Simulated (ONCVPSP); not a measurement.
**Cu: generating and testing an ONCV potential**

Do these settings give a usable potential? It is generated, then checked for transferability, scattering, ghosts and hardness.

The numbers are computed with ONCVPSP 4.0.1.1 (patched build) (PBE, scalar-relativistic, spin-unpolarised reference atom).

## (1) Starting point

Typed settings, in words:

| Item | Value |
| --- | --- |
| element | copper (Cu, Z = 29) |
| type | optimised norm-conserving Vanderbilt (ONCV) |
| frozen core | [Ne] |
| valence charge | 19 |
| reference configuration | 3s2 3p6 3d8 (charge +3) |
| partial waves | 3s: rc 0.90 bohr, ncon 4, nbas 8, qcut 11.3 1/bohr, 2 projectors, debl 0.9 Ha; 3p: rc 1.20 bohr, ncon 4, nbas 9, qcut 10.1 1/bohr, 2 projectors, debl 1.4 Ha; 3d: rc 1.55 bohr, ncon 3, nbas 8, qcut 10 1/bohr, 2 projectors, debl 3.8 Ha |
| local potential | polynomial inside 0.90 bohr (lpopt 4, dvloc0 0 Ha) |
| core correction | Teter function, fcfact 2.25, rcfact 1.5 |

The nodes and maxima of the atom's own shells, from an earlier all-electron run, set the scale for the radii.

All-electron outer shells of the reference configuration (PBE, scalar-relativistic, ld1.x):

```tsv
shell	level (eV)	outermost node (bohr)	outermost maximum (bohr)
3s	-160.69	0.29	0.61
3p	-117.80	0.26	0.62
3d	-48.91	–	0.59
4s	-34.53	0.86	1.84
4p	-26.06	0.92	2.11
```

## (2) The generation run

Cu.dat reads:

```
# ATOM AND REFERENCE CONFIGURATION
# atsym  z   nc   nv     iexc    psfile
  Cu 29.00    3    3        4      upf
#
#   n    l    f
    1    0    2.00
    2    0    2.00
    2    1    6.00
    3    0    2.00
    3    1    6.00
    3    2    8.00
#
# PSEUDOPOTENTIAL AND OPTIMIZATION
# lmax
    2
#
#   l,   rc,      ep,       ncon, nbas, qcut
    0    0.90    0.00    4    8   11.30
    1    1.20    0.00    4    9   10.10
    2    1.55    0.00    3    8   10.00
#
# LOCAL POTENTIAL
# lloc, lpopt,  rc(5),   dvloc0
    4    4    0.90    0.00
#
# VANDERBILT-KLEINMAN-BYLANDER PROJECTORs
# l, nproj, debl
    0    2    0.90
    1    2    1.40
    2    2    3.80
#
# MODEL CORE CHARGE
# icmod, fcfact, rcfact
    3    2.25    1.50
#
# LOG DERIVATIVE ANALYSIS
# epsh1, epsh2, depsh
   -7.00    5.00    0.04
#
# OUTPUT GRID
# rlmax, drl
    6.00    0.01
#
# TEST CONFIGURATIONS
# ncnf
    4
# nvcnf
#   n    l    f
    4
    3    0    2.00
    3    1    6.00
    3    2   10.00
    4    0    1.00
#
    3
    3    0    2.00
    3    1    6.00
    3    2   10.00
#
    3
    3    0    2.00
    3    1    6.00
    3    2    9.00
#
    3
    3    0    2.00
    3    1    6.00
    3    2    7.00
#
```

Run with:

```bash
oncvpsp.x < Cu.dat > Cu.out
```

The output, Cu.out (without the consistency checks and plot data):

```text
ONCVPSP  (Optimized Norm-Conservinng Vanderbilt PSeudopotential)
scalar-relativistic version 4.0.1.1, modified

#   n    l    f        energy (Ha)
    1    0    2.00    -3.2698918E+02
    2    0    2.00    -4.0782735E+01
    2    1    6.00    -3.5433303E+01
    3    0    2.00    -5.9052170E+00
    3    1    6.00    -4.3292498E+00
    3    2    8.00    -1.7974902E+00

Reference configufation results
  iterations    20
  all-electron total energy (Ha)   -1.65233181D+03

Begin loop to  construct optimized pseudo wave functions
and semi-local pseudopoentials for all angular momenta

WARNING wellstate: negative energy specified for n= 4 l=  0
WARNING scattering state with energy  0.25000000
WARNING will be used for the first projector

   Wellstate for l =  0  n =  6
     eigenvalue =   0.2500
     asymptotic potential =   0.7500
     half-point radius =  4.5172

Calculating optimized projector #   1

 for l=   0

    Fraction of norm inside rc  0.792774
    Optimizing pswf for qcut=  11.30 a_B^-1,  ecut=  63.88 Ha
    Residual kinetic energy error=  2.42D-04 Ha

    Energy error per electron        Cutoff
         Ha          eV             Ha
         0.01000     0.27211       45.91
         0.00100     0.02721       56.60
         0.00010     0.00272      115.53
         0.00001     0.00027      221.29

Calculating optimized projector #   2

 for l=   0

    Fraction of norm inside rc  0.011010
    Optimizing pswf for qcut=  11.30 a_B^-1,  ecut=  63.88 Ha
    Residual kinetic energy error=  2.91D-05 Ha

    Energy error per electron        Cutoff
         Ha          eV             Ha
         0.01000     0.27211       26.28
         0.00100     0.02721       45.42
         0.00010     0.00272       57.63
         0.00001     0.00027       88.10

WARNING wellstate: negative energy specified for n= 4 l=  1
WARNING scattering state with energy  0.25000000
WARNING will be used for the first projector

   Wellstate for l =  1  n =  6
     eigenvalue =   0.2500
     asymptotic potential =   0.7500
     half-point radius =  5.4023

Calculating optimized projector #   1

 for l=   1

    Fraction of norm inside rc  0.924920
    Optimizing pswf for qcut=  10.09 a_B^-1,  ecut=  50.88 Ha
    Residual kinetic energy error=  2.12D-05 Ha

    Energy error per electron        Cutoff
         Ha          eV             Ha
         0.01000     0.27211       33.28
         0.00100     0.02721       40.65
         0.00010     0.00272       46.67
         0.00001     0.00027       66.93

Calculating optimized projector #   2

 for l=   1

    Fraction of norm inside rc  0.019395
    Optimizing pswf for qcut=  10.09 a_B^-1,  ecut=  50.88 Ha
    Residual kinetic energy error=  2.97D-06 Ha

    Energy error per electron        Cutoff
         Ha          eV             Ha
         0.01000     0.27211       22.57
         0.00100     0.02721       32.85
         0.00010     0.00272       40.96
         0.00001     0.00027       47.56

   Wellstate for l =  2  n =  6
     eigenvalue =   2.0025
     asymptotic potential =   2.5025
     half-point radius =  3.3655

Calculating optimized projector #   1

 for l=   2

    Fraction of norm inside rc  0.922584
    Optimizing pswf for qcut=  10.01 a_B^-1,  ecut=  50.12 Ha
    Residual kinetic energy error=  4.77D-06 Ha

    Energy error per electron        Cutoff
         Ha          eV             Ha
         0.01000     0.27211       34.70
         0.00100     0.02721       40.56
         0.00010     0.00272       44.79
         0.00001     0.00027       48.84

Calculating optimized projector #   2

 for l=   2

    Fraction of norm inside rc  0.066658
    Optimizing pswf for qcut=  10.01 a_B^-1,  ecut=  50.12 Ha
    Residual kinetic energy error=  2.06D-05 Ha

    Energy error per electron        Cutoff
         Ha          eV             Ha
         0.01000     0.27211       33.90
         0.00100     0.02721       41.20
         0.00010     0.00272       46.65
         0.00001     0.00027       64.29

Construct Vanderbilt / Kleinmman-Bylander projectors

B matrix Hermiticity error, ll=   0
   1   2    5.4131E-04

  Orthonormal projector coefficients  1.3099E+01 -2.4536E+00

B matrix Hermiticity error, ll=   1
   1   2    3.4583E-04

  Orthonormal projector coefficients -7.6771E+00 -1.6363E+00

B matrix Hermiticity error, ll=   2
   1   2    2.3861E-04

  Orthonormal projector coefficients -6.4160E+00 -2.5812E+00

Model core correction analysis
  based on d2Exc/dn_idn_j

d2excae - all-electron derivatives

   -4.467725D-02   -4.168011D-02   -3.289592D-02
   -4.168029D-02   -4.025900D-02   -3.250457D-02
   -3.289627D-02   -3.250476D-02   -3.139876D-02

d2excps - pseudofunction derivatives with no core correction

   -4.821279D-02   -4.539606D-02   -3.173241D-02
   -4.539630D-02   -4.327375D-02   -3.179057D-02
   -3.173260D-02   -3.179065D-02   -3.231497D-02

rms 2nd derivative error    2.444331E-03

rmatch, rhocmatch    0.3715   54.5131

Teter function model core charge with specified parameters

d2excps - pseudofunction derivatives with core correction

   -4.340201D-02   -4.147477D-02   -3.095786D-02
   -4.147486D-02   -3.996327D-02   -3.104424D-02
   -3.095795D-02   -3.104426D-02   -3.213616D-02

rms 2nd derivative error    1.252579E-03

Pseudoatom total energy -185.876292

Diagnostic tests using Vanderbilt-Kleinman-Bylander pseudopotentials
  1 or more projectors used as specified by nproj input data

   l    rcore       rmatch      e in        delta e   norm test  slope test

   0   0.9005441   0.9278866  -5.9052170  -0.0001408   1.0003614   1.0003680
   0   0.9005441   0.9278866   0.2500000  -0.0003362   1.0003407   1.0003407

   1   1.2000741   1.2365110  -4.3292498  -0.0005849   1.0008224   1.0006999
   1   1.2000741   1.2365110   0.2500000  -0.0005894   0.9996575   0.9996575

   2   1.5521055   1.5992308  -1.7974902  -0.0000317   1.0000770   1.0000743
   2   1.5521055   1.5992308   2.0025097  -0.0001789   1.0001330   1.0001330

 Testing for bound ghosts
   n   l    E NL Schr. Eq   E Basis Diag.   E Cutoff

   1   0       -5.905358       -5.905209    323.91

   2   1       -4.329835       -4.329828    275.33

   3   2       -1.797522       -1.797451    143.46

 Testing for highly-localized positive-energy ghosts
       l    <radius>/rc     E Basis Diag.   E Cutoff

Test configuration 0

   n   l     f        eae           eps        diff
   1   0  2.0000 -326.98917842
   2   0  2.0000  -40.78273461
   2   1  6.0000  -35.43330306
   3   0  2.0000   -5.90521701   -5.90535783   -1.41D-04
   3   1  6.0000   -4.32924979   -4.32983471   -5.85D-04
   3   2  8.0000   -1.79749025   -1.79752198   -3.17D-05

    Total energies and differences
      AE_ref= -1.65233181D+03  AE_tst= -1.65233181D+03  dif=  0.00D+00
      PS_ref= -1.85876292D+02  PS_tst= -1.85876292D+02  dif= -1.99D-13
      PSP excitation error=  1.99D-13

Test configuration 1

   n   l     f        eae           eps        diff
   1   0  2.0000 -325.27451999
   2   0  2.0000  -39.04522397
   2   1  6.0000  -33.69828223
   3   0  2.0000   -4.21529237   -4.21128215    4.01D-03
   3   1  6.0000   -2.65123870   -2.64692046    4.32D-03
   3   2 10.0000   -0.18516466   -0.18878403   -3.62D-03
   4   0  1.0000   -0.16941097   -0.16667125    2.74D-03

    Total energies and differences
      AE_ref= -1.65233181D+03  AE_tst= -1.65484922D+03  dif= -2.52D+00
      PS_ref= -1.85876292D+02  PS_tst= -1.88401755D+02  dif= -2.53D+00
      PSP excitation error=  8.05D-03

Test configuration 2

   n   l     f        eae           eps        diff
   1   0  2.0000 -325.59186900
   2   0  2.0000  -39.35290449
   2   1  6.0000  -34.00678728
   3   0  2.0000   -4.53200588   -4.52774064    4.27D-03
   3   1  6.0000   -2.96913099   -2.96427787    4.85D-03
   3   2 10.0000   -0.50194273   -0.50629865   -4.36D-03

    Total energies and differences
      AE_ref= -1.65233181D+03  AE_tst= -1.65454971D+03  dif= -2.22D+00
      PS_ref= -1.85876292D+02  PS_tst= -1.88105984D+02  dif= -2.23D+00
      PSP excitation error=  1.18D-02

Test configuration 3

   n   l     f        eae           eps        diff
   1   0  2.0000 -326.21755518
   2   0  2.0000  -39.99094519
   2   1  6.0000  -34.64342349
   3   0  2.0000   -5.15541721   -5.15655405   -1.14D-03
   3   1  6.0000   -3.58743895   -3.58836785   -9.29D-04
   3   2  9.0000   -1.08881248   -1.09646438   -7.65D-03

    Total energies and differences
      AE_ref= -1.65233181D+03  AE_tst= -1.65376575D+03  dif= -1.43D+00
      PS_ref= -1.85876292D+02  PS_tst= -1.87315431D+02  dif= -1.44D+00
      PSP excitation error=  5.19D-03

Test configuration 4

   n   l     f        eae           eps        diff
   1   0  2.0000 -327.88651755
   2   0  2.0000  -41.70651641
   2   1  6.0000  -36.35500101
   3   0  2.0000   -6.75427960   -6.74163989    1.26D-02
   3   1  6.0000   -5.16839734   -5.15705083    1.13D-02
   3   2  7.0000   -2.60688351   -2.58104658    2.58D-02

    Total energies and differences
      AE_ref= -1.65233181D+03  AE_tst= -1.65013755D+03  dif=  2.19D+00
      PS_ref= -1.85876292D+02  PS_tst= -1.83693009D+02  dif=  2.18D+00
      PSP excitation error=  1.10D-02
```

Wall time 6.1 s (1 thread of Neoverse-N1, shared host).

The projector energies used in the s channel were -5.905, 0.250 Ha; the program set a typed value aside. The projector energies used in the p channel were -4.329, 0.250 Ha; the program set a typed value aside.

All-electron and pseudo partial waves u(r) = r·R(r), from the program's wave files:

| r (bohr) | 3s AE | 3s PS | 3p AE | 3p PS |
| --- | --- | --- | --- | --- |
| 0.078 | -0.1387 | 0.1290 | -0.5363 | 0.0531 |
| 0.155 | -0.7099 | 0.2805 | -0.6114 | 0.1991 |
| 0.232 | -0.4287 | 0.4691 | -0.1935 | 0.4114 |
| 0.310 | 0.1773 | 0.6909 | 0.3417 | 0.6557 |
| 0.388 | 0.7311 | 0.9166 | 0.7838 | 0.8891 |
| 0.465 | 1.0994 | 1.1077 | 1.0708 | 1.0753 |
| 0.542 | 1.2860 | 1.2377 | 1.2182 | 1.1961 |
| 0.620 | 1.3315 | 1.2907 | 1.2581 | 1.2449 |
| 0.698 | 1.2809 | 1.2634 | 1.2232 | 1.2256 |
| 0.775 | 1.1772 | 1.1735 | 1.1446 | 1.1551 |
| 0.852 | 1.0482 | 1.0477 | 1.0427 | 1.0528 |
| 0.930 | 0.9104 | 0.9101 | 0.9303 | 0.9357 |
| 1.008 | 0.7771 | 0.7768 | 0.8177 | 0.8191 |
| 1.085 | 0.6560 | 0.6558 | 0.7120 | 0.7118 |
| 1.162 | 0.5481 | 0.5479 | 0.6146 | 0.6141 |
| 1.240 | 0.4531 | 0.4530 | 0.5257 | 0.5253 |
| 1.318 | 0.3720 | 0.3719 | 0.4470 | 0.4466 |
| 1.395 | 0.3044 | 0.3043 | 0.3790 | 0.3787 |
| 1.472 | 0.2480 | 0.2479 | 0.3201 | 0.3198 |
| 1.550 | 0.2007 | 0.2006 | 0.2688 | 0.2685 |
| 1.628 | 0.1618 | 0.1617 | 0.2250 | 0.2248 |
| 1.705 | 0.1304 | 0.1303 | 0.1883 | 0.1881 |
| 1.782 | 0.1048 | 0.1048 | 0.1572 | 0.1570 |
| 1.860 | 0.0838 | 0.0838 | 0.1306 | 0.1305 |
| 1.938 | 0.0669 | 0.0668 | 0.1084 | 0.1083 |
| 2.015 | 0.0534 | 0.0534 | 0.0900 | 0.0899 |

Densities times 4π (e/bohr³); a dash where the program caps the true core:

```csv
r (bohr),pseudo valence,true core,model core
0.078,8.286,–,115.3
0.232,29.47,–,70.24
0.388,54.3,41.05,24.4
0.542,61.03,2.572,4.27
0.698,47.19,0.1474,0.2224
0.852,27.36,0.008673,0.0003543
1.008,12.95,0.0005008,0.001097
1.162,5.707,3.07e-05,6.144e-05
1.318,2.546,1.833e-06,3.277e-05
1.472,1.242,1e-07,1.024e-05
1.628,0.6367,0,1.315e-06
1.782,0.3384,0,0
1.938,0.1822,0,0
```

## (3) The configuration tests of the same run

Excitation and ionisation energies from 3s2 3p6 3d8, with the error of the potential.

```tsv
valence configuration	charge	ΔE all-electron (eV)	error AE − PS (meV)
3s2 3p6 3d10 4s1	0	-68.502	+219
3s2 3p6 3d10	+1	-60.352	+321
3s2 3p6 3d9	+2	-39.020	+141
3s2 3p6 3d7	+4	59.709	+299
```

## (4) Logarithmic derivatives

Taken from the files of the generation run. The phase is arctan(r·R′/R) of the radial function R, unwrapped, with energies in Ha. A pole is an energy at which the radial function vanishes at the test radius. The pseudo phase is shifted by a multiple of π to meet the all-electron one at the reference energy. Levels narrower than the energy grid can be missing from the poles. The last column is the largest difference on the grid between −0.5 and +0.5 Ha.

```tsv
channel	radius (bohr)	reference (Ha)	poles AE	poles PS	window around the reference with phases within 0.05 rad (Ha)	largest difference near zero (rad)
s	0.91	-5.91	-2.40	-2.40	the whole range	0.000
p	1.21	-4.33	-3.52	-3.52	the whole range	0.000
d	1.57	-1.80	-1.47	-1.47	the whole range	0.006
```

Phases (rad) along the scan:

```csv
E (Ha),d AE,d PS,p AE,p PS
-6.96,1.341,1.341,1.063,1.063
-6.32,1.324,1.324,0.910,0.910
-5.68,1.302,1.302,0.528,0.528
-5.04,1.272,1.273,-0.493,-0.493
-4.40,1.231,1.232,-1.246,-1.246
-3.76,1.167,1.168,-1.512,-1.512
-3.12,1.042,1.043,-1.645,-1.645
-2.48,0.626,0.628,-1.736,-1.737
-1.84,-1.168,-1.168,-1.816,-1.817
-1.20,-1.716,-1.715,-1.900,-1.901
-0.56,-1.963,-1.961,-2.003,-2.003
0.08,-2.305,-2.301,-2.146,-2.146
0.72,-3.057,-3.051,-2.368,-2.368
1.36,-3.913,-3.912,-2.738,-2.738
2.00,-4.291,-4.291,-3.269,-3.269
2.64,-4.462,-4.462,-3.758,-3.760
3.28,-4.559,-4.558,-4.069,-4.071
3.92,-4.625,-4.622,-4.253,-4.256
4.56,-4.675,-4.670,-4.369,-4.373
```

## (5) Plane-wave cutoff and ghosts

Read off the output, the cutoffs (Ha) at which the residual kinetic energy of the hardest occupied pseudo-wave falls to 1 and 0.1 mHa per electron: 57 Ha and 116 Ha.

The program's own ghost test: no bound ghost flagged; no localised positive-energy state flagged.

Cutoff (Ha) at which the first wave of each channel reaches a given error (Ha per electron):

| error | s | p | d |
| --- | --- | --- | --- |
| 1.0e-02 | 45.9 | 33.3 | 34.7 |
| 3.2e-03 | 51.7 | 37.1 | 37.6 |
| 1.0e-03 | 56.6 | 40.7 | 40.6 |
| 3.2e-04 | 62.8 | 43.8 | 42.7 |
| 1.0e-04 | 115.5 | 46.7 | 44.8 |
| 3.2e-05 | 198.1 | 49.6 | 46.9 |
| 1.0e-05 | 221.3 | 66.9 | 48.8 |

## (6) What came out

```
                                                quantity                                     value
  cutoffs for 1 and 0.1 mHa per electron, occupied waves                          57 Ha and 116 Ha
                                            bound ghosts                                none found
                                          GHOST(+) flags                        none at low energy
                       largest miss of a reference level                               16 meV (3p)
                            largest test error (AE − PS)                +321 meV, for 3s2 3p6 3d10
largest phase difference near zero energy, channels read                                 0.006 rad
 rms error of d²Exc/dn², without and with the model core                         2.44 and 1.25 mHa
                 projector energies reset by the program  s: -5.905, 0.250 Ha; p: -4.329, 0.250 Ha
```

In words: By total energies transferability is poor: the largest error is 321 meV on 60.4 eV, for 3s2 3p6 3d10. It counts as hard, with 57 Ha needed at the looser tolerance. At the looser tolerance the 3s wave is the slowest; 3p needs 41 Ha. The program's ghost test flags no bound state. Near zero energy the phases of the channels with partial waves agree within 0.006 rad. All of this concerns the isolated atom, not yet a solid.
